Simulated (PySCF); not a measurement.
# C₄H₄MoN₄ (+3): ligand-field states

What do calculations give for the ligand-field states of C₄H₄MoN₄ (+3)?

Computed with PySCF 2.14.0 and routines of our own; the level stands in each step. Atoms count from 0.

## Step 1: The starting structure

13 atoms, charge 3, states of the metal's open shell are computed; geometry from: model geometry, bond lengths from ionic radii.

## Step 2: Ligand-field states: state-averaged CASSCF

What the job is given:

```
{"job": {"kind": "lf", "basis": {"metal": "x2c-TZVPall", "ligand": "x2c-SVPall"}, "nevpt": true}, "charge": 3, "metal": "Mo", "open_shell": "d3"}
Mo     0.000000     0.000000     0.000000
N      1.148927     1.148927     1.148927
C      1.812880     1.812880     1.812880
H      2.436418     2.436418     2.436419
N     -1.148927    -1.148927     1.148927
C     -1.812880    -1.812880     1.812880
H     -2.436418    -2.436418     2.436419
N     -1.148927     1.148927    -1.148927
C     -1.812880     1.812880    -1.812880
H     -2.436418     2.436418    -2.436419
N      1.148927    -1.148927    -1.148927
C      1.812880    -1.812880    -1.812880
H      2.436418    -2.436418    -2.436419
```

Level: state-averaged CASSCF of the metal d shell, SC-NEVPT2 on the averaged canonical orbitals, state-interaction spin-orbit coupling.

Command:

```bash
$ OMP_NUM_THREADS=1 python lf_run.py task.json out
```

The driver reads the jobs from task.json and runs them one after another.

Output:

```text
basis functions 195, electrons 95, active (3e, 5o)
stage 1: DIIS on the effective Fock matrix, level shift 0.30
cycle   1  E = -4413.0551514857  dE = -4.413e+03  max|g| = 1.992e+00
cycle   2  E = -4414.1762210730  dE = -1.121e+00  max|g| = 1.264e+00
cycle   3  E = -4414.0605221096  dE =  1.157e-01  max|g| = 1.561e+00
cycle   4  E = -4416.2322873961  dE = -2.172e+00  max|g| = 3.246e-01
cycle   5  E = -4416.4592017053  dE = -2.269e-01  max|g| = 5.592e-02
cycle   6  E = -4416.4777140840  dE = -1.851e-02  max|g| = 3.082e-02
cycle   7  E = -4416.4818898299  dE = -4.176e-03  max|g| = 2.753e-02
cycle   8  E = -4416.4834097109  dE = -1.520e-03  max|g| = 1.342e-02
cycle   9  E = -4416.4838609211  dE = -4.512e-04  max|g| = 7.723e-03
cycle  10  E = -4416.4839575033  dE = -9.658e-05  max|g| = 4.728e-03
[... 5 cycles left out ...]
cycle  16  E = -4416.4839966809  dE = -7.431e-08  max|g| = 2.505e-04
cycle  17  E = -4416.4839967119  dE = -3.103e-08  max|g| = 1.680e-04
cycle  18  E = -4416.4839967255  dE = -1.356e-08  max|g| = 1.136e-04
cycle  19  E = -4416.4839967315  dE = -6.055e-09  max|g| = 7.665e-05
cycle  20  E = -4416.4839967342  dE = -2.700e-09  max|g| = 5.222e-05
cycle  21  E = -4416.4839967354  dE = -1.215e-09  max|g| = 3.586e-05
cycle  22  E = -4416.4839967360  dE = -5.766e-10  max|g| = 2.436e-05
cycle  23  E = -4416.4839967363  dE = -2.592e-10  max|g| = 1.696e-05
cycle  24  E = -4416.4839967364  dE = -1.291e-10  max|g| = 1.167e-05
cycle  25  E = -4416.4839967365  dE = -6.094e-11  max|g| = 7.991e-06
converged average energy = -4416.4839967365

 mult deg   label        CASSCF/cm-1   NEVPT2/cm-1
   2   2   2E                  0.0           0.0
   4   3   4T1              1763.8        4014.9
   2   3   2T1             11882.8       12784.6
   2   3   2T2             13732.9       14239.4
   2   3   2T1             16614.9       16484.7
   4   3   4T2             15307.1       18316.8
   4   3   4T1             22420.9       23444.6
   2   3   2T2             24296.4       24187.9
   2   1   2A1             23148.9       24948.3
   2   2   2E              26698.4       27641.1
   2   3   2T1             28108.0       28891.0
   2   3   2T2             29980.8       29182.9
   2   3   2T1             32338.7       32384.6
   2   1   2A2             33682.0       32669.5
   2   3   2T2             33897.3       33143.3
   4   1   4A2             29404.4       33173.5
   2   2   2E              40074.3       40203.0
   2   3   2T1             41420.9       42303.3
   2   2   2E              50046.9       46715.6
   2   3   2T2             54336.5       51777.2

spin-orbit levels / cm-1
      0.00  x4  2E 0.95 4T1 0.04
   3972.20  x2  4T1 1.00
   4082.56  x4  4T1 0.96 2E 0.04
   4380.42  x4  4T1 0.99
   4609.41  x2  4T1 1.00
  12813.85  x2  2T1 0.99
  13012.20  x4  2T1 0.98
  14211.48  x2  2T2 0.98
  14346.60  x4  2T2 0.93 4T2 0.05
  16434.36  x2  2T1 0.98
  16688.89  x4  2T1 0.97
  18498.08  x2  4T2 0.98
  18657.93  x4  4T2 0.98
  18666.52  x4  4T2 0.96 2T2 0.03
  18671.73  x2  4T2 0.99
  23440.65  x2  4T1 0.99
  23607.17  x2  4T1 0.81 2T2 0.19
  23614.77  x4  4T1 0.91 2T2 0.07
  23740.49  x4  4T1 0.91 2T2 0.08
  24504.66  x4  2T2 0.83 4T1 0.16
```

Run time: 28 s. Hardware: 1 thread of Arm Neoverse V1, shared host; peak memory 0.54 GiB.

Warnings kept with the result: strongly covalent, metal-shell active space is small for this complex.

Key values:

```tsv
quantity	value
spin-orbit constant ζ	567 cm⁻¹
```

Powder susceptibility:

```tsv
T (K)	χT (cm³ K/mol)	μ(eff)
2	0.347	1.67
5	0.347	1.67
10	0.348	1.67
20	0.350	1.67
30	0.351	1.68
50	0.354	1.68
75	0.358	1.69
100	0.362	1.70
150	0.369	1.72
200	0.376	1.74
250	0.384	1.75
300	0.391	1.77
```

The fields below are evaluated on a grid from the run's orbitals.

The spin density lies nearest to Mo0 81 %.

## Step 3: Ligand-field states: state-averaged CASSCF (bond length × 0.92)

What the job is given:

```
{"job": {"kind": "lf", "basis": {"metal": "x2c-TZVPall", "ligand": "x2c-SVPall"}, "nevpt": true, "reuse": true}, "charge": 3, "metal": "Mo", "open_shell": "d3"}
Mo     0.000000     0.000000     0.000000
N      1.057013     1.057013     1.057013
C      1.720965     1.720965     1.720966
H      2.344504     2.344504     2.344505
N     -1.057013    -1.057013     1.057013
C     -1.720965    -1.720965     1.720966
H     -2.344504    -2.344504     2.344505
N     -1.057013     1.057013    -1.057013
C     -1.720965     1.720965    -1.720966
H     -2.344504     2.344504    -2.344505
N      1.057013    -1.057013    -1.057013
C      1.720965    -1.720965    -1.720966
H      2.344504    -2.344504    -2.344505
```

With the program's defaults for keys left out, this is: state-averaged CASSCF of the metal d shell, SC-NEVPT2 on the averaged canonical orbitals, state-interaction spin-orbit coupling.

Output:

```text
basis functions 195, electrons 95, active (3e, 5o)
start from the orbitals of the previous structure
stage 1: DIIS on the effective Fock matrix, level shift 0.30
cycle   1  E = -4410.4244439985  dE = -4.410e+03  max|g| = 1.075e+01
cycle   2  E = -4416.0000789148  dE = -5.576e+00  max|g| = 7.130e-01
cycle   3  E = -4416.2744660184  dE = -2.744e-01  max|g| = 2.409e-01
cycle   4  E = -4416.3414382061  dE = -6.697e-02  max|g| = 3.072e-02
cycle   5  E = -4416.3441768012  dE = -2.739e-03  max|g| = 1.043e-02
cycle   6  E = -4416.3450480729  dE = -8.713e-04  max|g| = 5.241e-03
cycle   7  E = -4416.3453139207  dE = -2.658e-04  max|g| = 4.714e-03
cycle   8  E = -4416.3454447636  dE = -1.308e-04  max|g| = 2.460e-03
cycle   9  E = -4416.3454912020  dE = -4.644e-05  max|g| = 1.220e-03
cycle  10  E = -4416.3455052274  dE = -1.403e-05  max|g| = 8.603e-04
cycle  11  E = -4416.3455085221  dE = -3.295e-06  max|g| = 4.296e-04
cycle  12  E = -4416.3455091944  dE = -6.723e-07  max|g| = 2.461e-04
cycle  13  E = -4416.3455093259  dE = -1.316e-07  max|g| = 1.407e-04
cycle  14  E = -4416.3455093531  dE = -2.719e-08  max|g| = 8.127e-05
cycle  15  E = -4416.3455093593  dE = -6.188e-09  max|g| = 4.689e-05
cycle  16  E = -4416.3455093609  dE = -1.613e-09  max|g| = 2.533e-05
cycle  17  E = -4416.3455093613  dE = -3.911e-10  max|g| = 1.447e-05
cycle  18  E = -4416.3455093614  dE = -1.091e-10  max|g| = 8.286e-06
converged average energy = -4416.3455093614

 mult deg   label        CASSCF/cm-1   NEVPT2/cm-1
   2   2   2E                  0.0           0.0
   4   3   4T1              7697.5        9552.2
   2   3   2T1             15780.0       16357.9
   2   3   2T2             18203.6       18310.6
   2   3   2T1             20904.9       20133.6
   2   3   2T2             28025.8       25736.2
   4   3   4T2             25889.1       27920.9
   4   3   4T1             31143.1       31476.3
   2   1   2A1             31485.0       32441.7
   2   2   2E              34220.6       34329.3
   2   3   2T1             36418.4       36122.5
   2   3   2T2             37159.1       36598.7
   2   1   2A2             38842.0       37448.0
   2   3   2T1             40687.2       39091.5
   2   3   2T2             42611.0       40108.7
   2   2   2E              49156.7       45167.9
   4   1   4A2             45317.5       46773.7
   2   3   2T1             53585.2       52859.1
   2   2   2E              59414.9       56519.7
   2   3   2T2             63845.6       59977.2

spin-orbit levels / cm-1
      0.00  x4  2E 0.99
   9606.75  x2  4T1 1.00
   9620.21  x4  4T1 1.00
   9632.75  x2  4T1 1.00
   9635.62  x4  4T1 0.99
  16408.65  x4  2T1 1.00
  16421.75  x2  2T1 1.00
  18342.15  x4  2T2 0.99
  18351.72  x2  2T2 1.00
  20158.42  x4  2T1 0.99
  20191.54  x2  2T1 1.00
  25704.65  x2  2T2 0.99
  25825.97  x4  2T2 1.00
  28005.21  x4  4T2 1.00
  28006.27  x2  4T2 1.00
  28054.28  x2  4T2 1.00
  28055.39  x4  4T2 0.99
  31528.42  x2  4T1 0.99
  31580.34  x4  4T1 0.99
  31605.93  x4  4T1 1.00
```

Run time: 19 s. Hardware: 1 thread of Arm Neoverse V1, shared host; peak memory 0.58 GiB.

Warnings kept with the result: strongly covalent, metal-shell active space is small for this complex.

Key values:

```tsv
quantity	value
spin-orbit constant ζ	412 cm⁻¹
```

Powder susceptibility:

```tsv
T (K)	χT (cm³ K/mol)	μ(eff)
2	0.352	1.68
20	0.353	1.68
100	0.359	1.70
300	0.374	1.73
```

## Step 4: Ligand-field states: state-averaged CASSCF (bond length × 0.96)

What the job is given:

```
{"job": {"kind": "lf", "basis": {"metal": "x2c-TZVPall", "ligand": "x2c-SVPall"}, "nevpt": true, "reuse": true}, "charge": 3, "metal": "Mo", "open_shell": "d3"}
Mo     0.000000     0.000000     0.000000
N      1.102970     1.102970     1.102970
C      1.766923     1.766923     1.766923
H      2.390461     2.390461     2.390462
N     -1.102970    -1.102970     1.102970
C     -1.766923    -1.766923     1.766923
H     -2.390461    -2.390461     2.390462
N     -1.102970     1.102970    -1.102970
C     -1.766923     1.766923    -1.766923
H     -2.390461     2.390461    -2.390462
N      1.102970    -1.102970    -1.102970
C      1.766923    -1.766923    -1.766923
H      2.390461    -2.390461    -2.390462
```

With the program's defaults for keys left out, this is: state-averaged CASSCF of the metal d shell, SC-NEVPT2 on the averaged canonical orbitals, state-interaction spin-orbit coupling.

Output:

```text
basis functions 195, electrons 95, active (3e, 5o)
start from the orbitals of the previous structure
stage 1: DIIS on the effective Fock matrix, level shift 0.30
cycle   1  E = -4414.4245980617  dE = -4.414e+03  max|g| = 6.842e+00
cycle   2  E = -4416.3522864556  dE = -1.928e+00  max|g| = 4.142e-01
cycle   3  E = -4416.4222617223  dE = -6.998e-02  max|g| = 7.074e-02
cycle   4  E = -4416.4278122307  dE = -5.551e-03  max|g| = 2.532e-02
cycle   5  E = -4416.4290832478  dE = -1.271e-03  max|g| = 7.258e-03
cycle   6  E = -4416.4294180187  dE = -3.348e-04  max|g| = 3.953e-03
cycle   7  E = -4416.4295356236  dE = -1.176e-04  max|g| = 2.802e-03
cycle   8  E = -4416.4295844606  dE = -4.884e-05  max|g| = 1.717e-03
cycle   9  E = -4416.4295971529  dE = -1.269e-05  max|g| = 5.889e-04
cycle  10  E = -4416.4295992794  dE = -2.126e-06  max|g| = 2.986e-04
cycle  11  E = -4416.4295997866  dE = -5.072e-07  max|g| = 1.704e-04
cycle  12  E = -4416.4295998904  dE = -1.038e-07  max|g| = 1.072e-04
cycle  13  E = -4416.4295999120  dE = -2.161e-08  max|g| = 6.023e-05
cycle  14  E = -4416.4295999161  dE = -4.111e-09  max|g| = 3.457e-05
cycle  15  E = -4416.4295999170  dE = -9.195e-10  max|g| = 2.143e-05
cycle  16  E = -4416.4295999173  dE = -2.792e-10  max|g| = 1.302e-05
cycle  17  E = -4416.4295999174  dE = -9.459e-11  max|g| = 7.883e-06
converged average energy = -4416.4295999174

 mult deg   label        CASSCF/cm-1   NEVPT2/cm-1
   2   2   2E                  0.0           0.0
   4   3   4T1              4671.2        6737.4
   2   3   2T1             13858.1       14613.3
   2   3   2T2             16006.5       16309.8
   2   3   2T1             18737.0       18339.8
   4   3   4T2             20505.9       23106.2
   2   3   2T2             26689.6       25293.7
   4   3   4T1             26715.7       27477.1
   2   1   2A1             27235.1       28707.4
   2   2   2E              30427.5       31040.1
   2   3   2T1             32352.4       32662.1
   2   3   2T2             33261.8       32802.5
   2   1   2A2             36310.5       35156.1
   2   3   2T1             36435.3       35797.8
   2   3   2T2             38205.2       36832.7
   4   1   4A2             37053.7       40002.5
   2   2   2E              45302.8       43464.1
   2   3   2T1             47258.6       47695.6
   2   2   2E              54049.4       51268.5
   2   3   2T2             58944.7       56014.2

spin-orbit levels / cm-1
      0.00  x4  2E 0.98
   6707.48  x2  4T1 1.00
   6755.38  x4  4T1 0.99
   6942.80  x4  4T1 1.00
   7075.25  x2  4T1 1.00
  14631.12  x2  2T1 1.00
  14738.44  x4  2T1 0.99
  16294.85  x2  2T2 0.99
  16387.48  x4  2T2 0.98
  18316.93  x2  2T1 0.99
  18443.36  x4  2T1 0.98
  23222.64  x2  4T2 0.99
  23296.93  x4  4T2 0.98
  23302.36  x4  4T2 1.00
  23304.20  x2  4T2 1.00
  25354.42  x4  2T2 0.98
  25367.02  x2  2T2 0.96 4T1 0.04
  27467.75  x2  4T1 1.00
  27604.55  x4  4T1 0.99
  27753.16  x4  4T1 0.98
```

Run time: 18 s. Hardware: 1 thread of Arm Neoverse V1, shared host; peak memory 0.56 GiB.

Warnings kept with the result: strongly covalent, metal-shell active space is small for this complex.

In short:

```tsv
quantity	value
spin-orbit constant ζ	501 cm⁻¹
```

Powder susceptibility:

```tsv
T (K)	χT (cm³ K/mol)	μ(eff)
2	0.346	1.66
20	0.348	1.67
100	0.357	1.69
300	0.378	1.74
```

[end of part 1 of 2]
